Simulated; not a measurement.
# Zn on a two-dimensional sheet of C of the honeycomb type: a line through a two-coordinate scan

How does the energy of Zn on a two-dimensional sheet of C of the honeycomb type (8 atoms of substrate and one adsorbate in a 2 × 2 cell) vary with position of Zn9 along the long diagonal of the hexagonal surface cell, from above C1, at height of Zn9 above the plane of C1 = 1.73 Å?

Program: an electronic-structure code. Level of theory: DFT PBE+D3(BJ), scalar-relativistic, plane waves, PAW. These are calculated values, not measurements.

11 further runs of the same task are left out: 11 set aside as unsound or not needed. Runs told in other sessions of the task aren't counted.

## 1. The system as given

Symmetry: P3m1, No. 156, trigonal system. The conventional cell has a = 4.931 Å, b = 4.931 Å, c = 17.000 Å, α = 90.00°, β = 90.00°, γ = 120.00°. C (site symmetry 3m) is surrounded by 3 C at 1.42 Å and 1 Zn at 1.73 Å. C (site symmetry m) has 3 C at 1.42 Å in its first shell of neighbours. C (site symmetry m) has 3 C at 1.42 Å and 1 Zn at 2.24 Å in its first shell of neighbours. C (site symmetry 3m) is surrounded by 3 C at 1.42 Å. Around Zn (site symmetry 3m) lie 4 C at 1.73 to 2.24 Å.

Coordinates:

```xyz
9
Lattice="4.9314 0.0000 0.0000 -2.4657 4.2707 0.0000 0.0000 0.0000 17.0000" Properties=species:S:1:pos:R:3 pbc="T T T"
C     0.0000    1.4236    4.0000
C    -1.2329    3.5589    4.0000
C     2.4657    1.4236    4.0000
C     1.2329    3.5589    4.0000
C     1.2329    0.7118    4.0000
C     0.0000    2.8471    4.0000
C     3.6986    0.7118    4.0000
C     2.4657    2.8471    4.0000
Zn    0.0000    1.4236    5.7300
```

This is the geometry of the first run shown, built on a cell relaxed beforehand with the same method.

## 2. The scan

Atoms count from 1 in the order of the input.

Zn is moved along a line over the surface and along the normal, above a rigid substrate.

The axes are (1) position of Zn9 along the long diagonal of the hexagonal surface cell, from above C1: 9 values from 0.00 to 3.80 Å, periodic; (2) height of Zn9 above the plane of C1: 7 values from 0.93 to 3.73 Å.

Nothing else is relaxed. Points are written as (first, second).

## 3. Point (0.00 Å, 1.73 Å)

A dipole layer in the vacuum cancels the field that periodic copies would set up if the slab's two faces differ.

input.yaml reads:

```yaml
crystal:
  lattice:
    - [4.9314011428, 1.0e-10, 0.0]
    - [-2.4657005715, 4.2707186659, 0.0]
    - [0.0, 0.0, 17.0]
  atoms:
    - { symbol: C, position: [0.1666666667, 0.3333333333, 0.2352941176] }
    - { symbol: C, position: [0.1666666667, 0.8333333333, 0.2352941176] }
    - { symbol: C, position: [0.6666666667, 0.3333333333, 0.2352941176] }
    - { symbol: C, position: [0.6666666667, 0.8333333333, 0.2352941176] }
    - { symbol: C, position: [0.3333333333, 0.1666666667, 0.2352941176] }
    - { symbol: C, position: [0.3333333333, 0.6666666667, 0.2352941176] }
    - { symbol: C, position: [0.8333333333, 0.1666666667, 0.2352941176] }
    - { symbol: C, position: [0.8333333333, 0.6666666667, 0.2352941176] }
    - { symbol: Zn, position: [0.1666666667, 0.3333333333, 0.3370588235] }
basis:
  ecutwfc: 420
kpoints:
  mp_grid: { grid: [6, 6, 1] }
hamiltonian:
  xc: pbe
  pseudopotentials: { kind: paw, paw: { folder: soft_1 } }
  dispersion: d3bj
scf:
  occupations: { method: gaussian, width: 0.1 }
output:
  forces: true
  eigenvalues: true
efield:
  axis: 3
  dipole_correction: true
  ramp_width: 0.04
```

Command:

```bash
$ dft run input.yaml --threads 1 --pin off --max-ram 3072MiB --backend cpu --events-out ev --progress --plain --runs-dir out
```

Output, shortened:

```text
Warning: RAYON_NUM_THREADS=1 ignored (pool sized by the plan → 1); use --threads N
[...]
Pseudopotentials: kind: paw
Pseudopotential: C, paw, valence charge 4, recommended cutoff 420 eV (normal), <dir>
Pseudopotential: Zn, paw, valence charge 12, recommended cutoff 420 eV (normal), <dir>
Functional definition: PBE
[...]
Crystal: 9 atoms, lattice volume = 358.031 Å³
Basis set: ecut = 420 eV, 6999 PW (Γ), exchange–correlation on 72×72×240 points (8 copies of the dense FFT grid, shifted against one another)
Bands: 31, of which v1, the nominal top of the filled ones, is band 22 counted from 1 (21 counted from 0)
Symmetry: 6 space group operations
Space group: P3m1 (ITA 156), of the structure as read, at distance tolerance 7.1e-5 Å
k-points: 7 of 36 (time reversal used)
[...]
SCF iter   1: F=—  HF=-5330.902992 eV  |F-HF|=—  |Δ(HF+E_count)|=         —  Δρ=6.63e-2  dr2=3.18e1  ethr=3.10e-3  p=-0.000 e·Å  D=-4.56e-6 V/Å  ΔV_dip=0.00 eV  dr2_dipole=2.36e0  V_vac-E_F(+/−)=6.25/6.25 eV  ⟨swp⟩=9.7  Hψ=1439  notcnv=0  defer=1
[...]
SCF iter  16: F=-5323.079849 eV  HF=-5323.079849 eV  |F-HF|=1.85e-8  |Δ(HF+E_count)|=   6.38e-8  Δρ=7.56e-7  dr2=1.20e-9  ethr=2.27e-10  p=-0.175 e·Å  D=-8.86e-2 V/Å  ΔV_dip=1.51 eV  dr2_dipole=8.39e-12  V_vac-E_F(+/−)=5.05/3.55 eV  ⟨swp⟩=23.9  Hψ=1716  notcnv=0
[...]
SCF converged after 16 iterations
Free energy (F): -5323.079849 eV
[...]
E sigma→0 (E₀):  -5323.073798 eV
Entropy (-TS):   -0.012102 eV (-1.345 meV/atom)
Fermi energy:    -1.236297 eV
Dipole field:    D = -0.088606 V/Å  (p = -0.175315 e·Å, saw-weighted, corrected)
Work function:   Φ+ = 5.0528 eV   Φ− = 3.5466 eV
Levels:          The Fermi level and band energies are counted from a zero that moves with the ramp; work functions are not
[...]
--- Forces (eV/Å), atoms counted from 1 ---
  atom   1  C     -0.00000000     0.00000000    -4.88980840
  atom   2  C      0.00257995     0.00148954    -0.35411660
  atom   3  C      0.00000000    -0.00297907    -0.35411660
  atom   4  C     -0.00257995     0.00148954    -0.35411660
  atom   5  C      1.36786740    -0.78973861    -1.08365262
  atom   6  C     -0.00000000     1.57947722    -1.08365262
  atom   7  C     -1.36786740    -0.78973861    -1.08365262
  atom   8  C      0.00000000     0.00000000     0.29068427
[...]
--- Band table (eV; the first three rows and the last of 7) ---
[...]
```

Run time: 12 s. Hardware: 1 thread of Arm Neoverse V2, shared host; peak memory 0.44 GiB.

This gives work function 5.05 eV (top face), 3.55 eV (bottom face); gap on the mesh 0.14 eV, too small against the smearing to count; dipole along +c -0.175 e·Å per cell.

## 4. The run at (0.95 Å, 1.73 Å)

input.yaml, as its differences from that of step 3:

```diff
@@ -14,3 +14,3 @@
     - { symbol: C, position: [0.8333333333, 0.6666666667, 0.2352941176] }
-    - { symbol: Zn, position: [0.1666666667, 0.3333333333, 0.3370588235] }
+    - { symbol: Zn, position: [0.2777777778, 0.2222222222, 0.3370588235] }
 basis:
```

Command:

```bash
$ dft run input.yaml --threads 1 --pin off --max-ram 3072MiB --backend cpu --events-out ev --progress --plain --runs-dir out
```

Output, shortened:

```text
[...]
SCF converged after 14 iterations
Free energy (F): -5323.220943 eV
[...]
E sigma→0 (E₀):  -5323.210425 eV
Entropy (-TS):   -0.021036 eV (-2.337 meV/atom)
Fermi energy:    -1.264001 eV
Dipole field:    D = -0.087046 V/Å  (p = -0.172229 e·Å, saw-weighted, corrected)
Work function:   Φ+ = 5.0646 eV   Φ− = 3.5848 eV
Levels:          The Fermi level and band energies are counted from a zero that moves with the ramp; work functions are not
[...]
--- Forces (eV/Å), atoms counted from 1 ---
  atom   1  C     -1.88747550     1.08973449    -1.82925420
  atom   2  C      0.12555090    -1.06521985    -0.80823465
  atom   3  C      0.98528290     0.42387966    -0.80823465
  atom   4  C     -0.07702557     0.04447073     0.17414198
  atom   5  C      1.63765921    -0.94550299    -3.58990660
  atom   6  C     -0.11774786     0.47133266    -0.54954267
  atom   7  C     -0.46705999    -0.13369370    -0.54954267
  atom   8  C      0.08100118    -0.04676605    -0.10275067
[...]
--- Band table (eV; the first three rows and the last of 13) ---
[...]
```

Run time: 19 s. Hardware: 1 thread of Arm Neoverse V2, shared host; peak memory 0.48 GiB.

From the log: work function 5.06 eV (top face), 3.58 eV (bottom face); dipole along +c -0.172 e·Å per cell.

## 5. Grid point (1.90 Å, 1.73 Å)

input.yaml, as its differences from that of step 4:

```diff
@@ -14,3 +14,3 @@
     - { symbol: C, position: [0.8333333333, 0.6666666667, 0.2352941176] }
-    - { symbol: Zn, position: [0.2777777778, 0.2222222222, 0.3370588235] }
+    - { symbol: Zn, position: [0.3888888889, 0.1111111111, 0.3370588235] }
 basis:
```

Command:

```bash
$ dft run input.yaml --threads 1 --pin off --max-ram 3072MiB --backend cpu --events-out ev --progress --plain --runs-dir out
```

Output, shortened:

```text
Warning: RAYON_NUM_THREADS=1 ignored (pool sized by the plan → 1); use --threads N
[...]
[... 4 set-up lines as earlier in the session ...]
[...]
Crystal: 9 atoms, lattice volume = 358.031 Å³
Basis set: ecut = 420 eV, 6999 PW (Γ), exchange–correlation on 72×72×240 points (8 copies of the dense FFT grid, shifted against one another)
Bands: 31, of which v1, the nominal top of the filled ones, is band 22 counted from 1 (21 counted from 0)
Symmetry: 2 space group operations
Space group: Cm (ITA 8), of the structure as read, at distance tolerance 7.1e-5 Å
k-points: 13 of 36 (time reversal used)
[...]
SCF converged after 14 iterations
Free energy (F): -5323.341134 eV
[...]
E sigma→0 (E₀):  -5323.333294 eV
Entropy (-TS):   -0.015679 eV (-1.742 meV/atom)
Fermi energy:    -1.232843 eV
Dipole field:    D = -0.084986 V/Å  (p = -0.168154 e·Å, saw-weighted, corrected)
Work function:   Φ+ = 5.0107 eV   Φ− = 3.5659 eV
Levels:          The Fermi level and band energies are counted from a zero that moves with the ramp; work functions are not
[...]
--- Forces (eV/Å), atoms counted from 1 ---
  atom   1  C     -0.72238019     0.41706640    -0.85759407
  atom   2  C     -0.32668334    -1.64130849    -1.06687580
  atom   3  C      1.25807318     1.10357032    -1.06687580
  atom   4  C      0.15260041    -0.08810389     0.13631301
  atom   5  C     -1.59332442     0.91990629    -3.62675141
  atom   6  C      0.15065042    -0.31303103    -0.29476987
  atom   7  C      0.34641803     0.02604842    -0.29476987
  atom   8  C     -0.14400197     0.08313958    -0.52481792
[...]
--- Band table (eV; the first three rows and the last of 13) ---
[...]
```

Wall time 20 s (1 thread of Arm Neoverse V2, shared host); peak memory 0.48 GiB.

From the log: work function 5.01 eV (top face), 3.57 eV (bottom face); gap on the mesh 0.06 eV, too small against the smearing to count; dipole along +c -0.168 e·Å per cell.

## 6. Point (2.37 Å, 1.73 Å)

input.yaml, as its differences from that of step 5:

```diff
@@ -14,3 +14,3 @@
     - { symbol: C, position: [0.8333333333, 0.6666666667, 0.2352941176] }
-    - { symbol: Zn, position: [0.3888888889, 0.1111111111, 0.3370588235] }
+    - { symbol: Zn, position: [0.4444444444, 0.0555555556, 0.3370588235] }
 basis:
```

Command:

```bash
$ dft run input.yaml --threads 1 --pin off --max-ram 3072MiB --backend cpu --events-out ev --progress --plain --runs-dir out
```

Output, shortened:

```text
Warning: RAYON_NUM_THREADS=1 ignored (pool sized by the plan → 1); use --threads N
[...]
[... 4 set-up lines as earlier in the session ...]
[...]
Crystal: 9 atoms, lattice volume = 358.031 Å³
Basis set: ecut = 420 eV, 6999 PW (Γ), exchange–correlation on 72×72×240 points (8 copies of the dense FFT grid, shifted against one another)
Bands: 31, of which v1, the nominal top of the filled ones, is band 22 counted from 1 (21 counted from 0)
[... 2 set-up lines as earlier in the session ...]
k-points: 13 of 36 (time reversal used)
[...]
SCF converged after 12 iterations
Free energy (F): -5323.826976 eV
[...]
E sigma→0 (E₀):  -5323.821865 eV
Entropy (-TS):   -0.010222 eV (-1.136 meV/atom)
Fermi energy:    -1.156437 eV
Dipole field:    D = -0.078912 V/Å  (p = -0.156136 e·Å, saw-weighted, corrected)
Work function:   Φ+ = 4.8667 eV   Φ− = 3.5252 eV
Levels:          The Fermi level and band energies are counted from a zero that moves with the ramp; work functions are not
[...]
--- Forces (eV/Å), atoms counted from 1 ---
  atom   1  C     -0.26423858     0.15255821    -0.57275402
  atom   2  C     -0.73218870    -1.10048963    -0.84470578
  atom   3  C      0.58695763     1.18433883    -0.84470578
  atom   4  C      0.39006095    -0.22520179    -0.18472660
  atom   5  C     -1.47661774     0.85252565    -1.60771185
  atom   6  C      0.25419648    -0.60373648    -0.32395653
  atom   7  C      0.64994937     0.08172763    -0.32395653
  atom   8  C     -0.13497878     0.07793004    -0.51766929
[...]
--- Band table (eV; the first three rows and the last of 13) ---
[...]
```

Run time: 17 s. Hardware: 1 thread of Arm Neoverse V2, shared host; peak memory 0.48 GiB.

Read from this run: work function 4.87 eV (top face), 3.53 eV (bottom face); gap on the mesh 0.12 eV, too small against the smearing to count; dipole along +c -0.156 e·Å per cell.

## 7. The run at (2.85 Å, 1.73 Å)

input.yaml, as its differences from that of step 6:

```diff
@@ -14,3 +14,3 @@
     - { symbol: C, position: [0.8333333333, 0.6666666667, 0.2352941176] }
-    - { symbol: Zn, position: [0.4444444444, 0.0555555556, 0.3370588235] }
+    - { symbol: Zn, position: [0.5, 0.0, 0.3370588235] }
 basis:
```

Command:

```bash
$ dft run input.yaml --threads 1 --pin off --max-ram 3072MiB --backend cpu --events-out ev --progress --plain --runs-dir out
```

Output, shortened:

```text
Warning: RAYON_NUM_THREADS=1 ignored (pool sized by the plan → 1); use --threads N
[...]
[... 4 set-up lines as earlier in the session ...]
[...]
Crystal: 9 atoms, lattice volume = 358.031 Å³
Basis set: ecut = 420 eV, 6999 PW (Γ), exchange–correlation on 72×72×240 points (8 copies of the dense FFT grid, shifted against one another)
Bands: 31, of which v1, the nominal top of the filled ones, is band 22 counted from 1 (21 counted from 0)
Symmetry: 12 space group operations
Space group: P6mm (ITA 183), of the structure as read, at distance tolerance 7.1e-5 Å
k-points: 7 of 36
[...]
SCF converged after 12 iterations
Free energy (F): -5324.041080 eV
[...]
E sigma→0 (E₀):  -5324.036246 eV
Entropy (-TS):   -0.009666 eV (-1.074 meV/atom)
Fermi energy:    -1.130844 eV
Dipole field:    D = -0.076239 V/Å  (p = -0.150846 e·Å, saw-weighted, corrected)
Work function:   Φ+ = 4.8111 eV   Φ− = 3.5151 eV
Levels:          The Fermi level and band energies are counted from a zero that moves with the ramp; work functions are not
[...]
--- Forces (eV/Å), atoms counted from 1 ---
  atom   1  C     -0.00000000    -0.00000000    -0.46236283
  atom   2  C     -0.81082834    -0.46813196    -0.54539275
  atom   3  C     -0.00000000     0.93626393    -0.54539275
  atom   4  C      0.81082834    -0.46813196    -0.54539275
  atom   5  C     -0.81082834     0.46813196    -0.54539275
  atom   6  C      0.00000000    -0.93626393    -0.54539275
  atom   7  C      0.81082834     0.46813196    -0.54539275
  atom   8  C      0.00000000     0.00000000    -0.46236283
[...]
--- Band table (eV; the first three rows and the last of 7) ---
[...]
```

It took 9.2 s on 1 thread of Arm Neoverse V2, shared host; peak memory 0.44 GiB.

Read from this run: work function 4.81 eV (top face), 3.52 eV (bottom face); gap on the mesh 0.10 eV, too small against the smearing to count; dipole along +c -0.151 e·Å per cell.

## 8. The run at (3.32 Å, 1.73 Å)

input.yaml, as its differences from that of step 7:

```diff
@@ -14,3 +14,3 @@
     - { symbol: C, position: [0.8333333333, 0.6666666667, 0.2352941176] }
-    - { symbol: Zn, position: [0.5, 0.0, 0.3370588235] }
+    - { symbol: Zn, position: [0.5555555556, -0.0555555556, 0.3370588235] }
 basis:
```

Command:

```bash
$ dft run input.yaml --threads 1 --pin off --max-ram 3072MiB --backend cpu --events-out ev --progress --plain --runs-dir out
```

Output, shortened:

```text
[...]
SCF converged after 12 iterations
Free energy (F): -5323.826976 eV
[...]
E sigma→0 (E₀):  -5323.821865 eV
Entropy (-TS):   -0.010221 eV (-1.136 meV/atom)
Fermi energy:    -1.156735 eV
Dipole field:    D = -0.078904 V/Å  (p = -0.156119 e·Å, saw-weighted, corrected)
Work function:   Φ+ = 4.8669 eV   Φ− = 3.5255 eV
Levels:          The Fermi level and band energies are counted from a zero that moves with the ramp; work functions are not
[...]
--- Forces (eV/Å), atoms counted from 1 ---
  atom   1  C      0.13486200    -0.07786261    -0.51765756
  atom   2  C     -0.64999623    -0.08190689    -0.32394475
  atom   3  C     -0.25406467     0.60386669    -0.32394475
  atom   4  C      1.47665017    -0.85254438    -1.60764109
  atom   5  C     -0.39005534     0.22519856    -0.18471692
  atom   6  C     -0.58697983    -1.18433794    -0.84468183
  atom   7  C      0.73217683     1.10050842    -0.84468183
  atom   8  C      0.26428109    -0.15258276    -0.57273988
[...]
--- Band table (eV; the first three rows and the last of 13) ---
[...]
```

It took 17 s on 1 thread of Arm Neoverse V2, shared host; peak memory 0.48 GiB.

Read from this run: work function 4.87 eV (top face), 3.53 eV (bottom face); gap on the mesh 0.12 eV, too small against the smearing to count; dipole along +c -0.156 e·Å per cell.

## 9. Point (3.80 Å, 1.73 Å)

input.yaml, as its differences from that of step 8:

```diff
@@ -14,3 +14,3 @@
     - { symbol: C, position: [0.8333333333, 0.6666666667, 0.2352941176] }
-    - { symbol: Zn, position: [0.5555555556, -0.0555555556, 0.3370588235] }
+    - { symbol: Zn, position: [0.6111111111, -0.1111111111, 0.3370588235] }
 basis:
```

Command:

```bash
$ dft run input.yaml --threads 1 --pin off --max-ram 3072MiB --backend cpu --events-out ev --progress --plain --runs-dir out
```

Output, shortened:

```text
[...]
SCF converged after 14 iterations
Free energy (F): -5323.341134 eV
[...]
E sigma→0 (E₀):  -5323.333294 eV
Entropy (-TS):   -0.015679 eV (-1.742 meV/atom)
Fermi energy:    -1.232782 eV
Dipole field:    D = -0.084960 V/Å  (p = -0.168102 e·Å, saw-weighted, corrected)
Work function:   Φ+ = 5.0104 eV   Φ− = 3.5661 eV
Levels:          The Fermi level and band energies are counted from a zero that moves with the ramp; work functions are not
[...]
--- Forces (eV/Å), atoms counted from 1 ---
  atom   1  C      0.14395789    -0.08311412    -0.52484012
  atom   2  C     -0.34649297    -0.02609866    -0.29478673
  atom   3  C     -0.15064438     0.31312105    -0.29478673
  atom   4  C      1.59343767    -0.91997166    -3.62683212
  atom   5  C     -0.15262771     0.08811965     0.13628702
  atom   6  C     -1.25810104    -1.10365716    -1.06688703
  atom   7  C      0.32674462     1.64137604    -1.06688703
  atom   8  C      0.72237893    -0.41706567    -0.85762942
[...]
--- Band table (eV; the first three rows and the last of 13) ---
[...]
```

It took 20 s on 1 thread of Arm Neoverse V2, shared host; peak memory 0.48 GiB.

This gives work function 5.01 eV (top face), 3.57 eV (bottom face); gap on the mesh 0.06 eV, too small against the smearing to count; dipole along +c -0.168 e·Å per cell.

## 10. A run with other settings

input.yaml, as its differences from that of step 9:

```diff
@@ -15,6 +15,4 @@
     - { symbol: Zn, position: [0.6111111111, -0.1111111111, 0.3370588235] }
-basis:
-  ecutwfc: 420
 kpoints:
-  mp_grid: { grid: [6, 6, 1] }
+  mp_grid: { grid: [2, 2, 1] }
 hamiltonian:
@@ -32 +30,2 @@
   ramp_width: 0.04
+total_charge: -1
```

Command:

```bash
$ dft run input.yaml --threads 1 --pin off --max-ram 3072MiB --backend cpu --events-out ev --progress --plain --runs-dir out
```

Output:

```text
Error: efield: with total_charge ≠ 0 without external_charges — the saw-weighted dipole of a charged cell depends on the ramp position (the isolated-slab reference a dipole correction restores does not exist for a charged slab), so the field energy is ill-defined under the jellium convention; neutralise the cell or drop the efield: block, which crystal.periodic lets a charged slab do
```

It took 0.02 s on 1 thread of Arm Neoverse V2, shared host; peak memory 0.032 GiB.

## 11. Reading the log

The program refused the input before any cycle. Its message: «efield: with total_charge ≠ 0 without external_charges — the saw-weighted dipole of a charged cell depends on the ramp position (the isolated-slab reference a dipole correction restores does not exist for a charged slab) ...»

The suspect setting: total_charge is -1. The net charge is not the one intended, so the run treats another number of electrons.

Remedy: delete total_charge (the default then holds).

## 12. What came out

| position of Zn9 along the long diagonal of the hexagonal surface cell, from above C1 (Å) | step | energy (eV) | slope (eV per Å) | band gap on the k-mesh (eV) | dipole moment (e·Å) |
| --- | --- | --- | --- | --- | --- |
| 0.00 | 3 | 1.0 | 0.00 | 0.137 | −0.175 |
| 0.47 | – | 0.8 | −0.32 | 0.000 | −0.172 |
| 0.95 | 4 | 0.8 | 0.32 | 0.000 | −0.172 |
| 1.42 | – | 1.0 | 0.00 | 0.137 | −0.175 |
| 1.90 | 5 | 0.7 | −1.01 | 0.062 | −0.168 |
| 2.37 | 6 | 0.21 | −0.84 | 0.116 | −0.156 |
| 2.85 | 7 | 0.0 | 0.00 | 0.096 | −0.151 |
| 3.32 | 8 | 0.21 | 0.84 | 0.116 | −0.156 |
| 3.80 | 9 | 0.7 | 1.01 | 0.062 | −0.168 |

Energies count from the lowest point of the line. Rows without a step come from runs not printed here or follow by symmetry. Slopes come from the forces (and the stress, where the cell changes), not from differences of energies.

```csv
run,outcome
"step 10, run with mp_grid.grid [2, 2, 1], total_charge -1, ecutwfc left out (against step 9)",refused
```

**Reading.** The lowest point computed on the line is at 2.85 Å. A fit to energies and slopes at the lowest point and its two neighbours puts the minimum at 2.847 Å, with a curvature of about 2 eV per Å². The highest point computed, at 0.00 Å, lies 1.0 eV above the lowest. The gap on the mesh reads zero on part of the line; semilocal functionals close small gaps early. This is one cut through a surface in two coordinates; the map's lowest point lies off it. The host is rigid and the atom is kept to this plane, so wells and barriers of the map are not those of diffusion. The gap on the mesh closes on part of the grid. The runs have no spin polarisation; an open-shell atom or a torn bond's fragment regains its moment more than about 2.3 Å from its partners, so points where that holds lie too high, by up to some tenths of an eV; an intact closed-shell molecule is not affected.

Counted by bands, a gap of 0.04 eV stays open on the mesh in one run that reads as metallic: the smearing reaches across it.
